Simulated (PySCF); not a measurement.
# CH7AsBP: the cost of one run

The runs use PySCF 2.14.0, with density-fitted response routines of our own; the level of theory stands in each step. All values are computed, except where a source is named. Atoms count from 0, in the outputs and in this text.

## (1) Starting geometry

11 atoms, charge 0, multiplicity 1; geometry from: PBE0-D3(BJ)/def2-SVP.

Bonds of the start (Å): C0–B1 1.57, B1–P2 1.89, B1–As3 2.03, C0–H4 1.10, C0–H5 1.11, C0–H6 1.10, P2–H7 1.42, P2–H8 1.42, As3–H9 1.52, As3–H10 1.52.

## (2) NMR shieldings: HF/pcSseg-2

Job settings and geometry (Å):

```
{"job": {"kind": "nmr", "xc": "HF", "basis": "pcSseg-2", "pop": false}, "charge": 0, "multiplicity": 1}
C     -0.356848    -1.351748     0.564493
B      0.001038     0.055154    -0.030780
P     -1.222730     0.989671    -1.127318
As     1.790727     0.911754     0.378418
H     -1.319811    -1.760816     0.224398
H     -0.412355    -1.244922     1.663993
H      0.433317    -2.096838     0.377280
H     -0.967364     2.349785    -0.801856
H     -2.440956     0.824416    -0.409778
H      2.669016    -0.271445     0.000719
H      1.973587     1.644415    -0.940196
```

With the program's defaults for keys left out, this is: GIAO HF/pcSseg-2 NMR shielding, non-relativistic, gas phase.

The run is started by

```bash
$ OMP_NUM_THREADS=1 python probes_run.py task.json out
```

One launch serves the whole session: the jobs run in the order shown.

**Question.** How long does this first job take on 1 thread of Arm Neoverse V1, shared host, and how much memory does it need?

About 23 s, with a peak of 1.1 GiB.
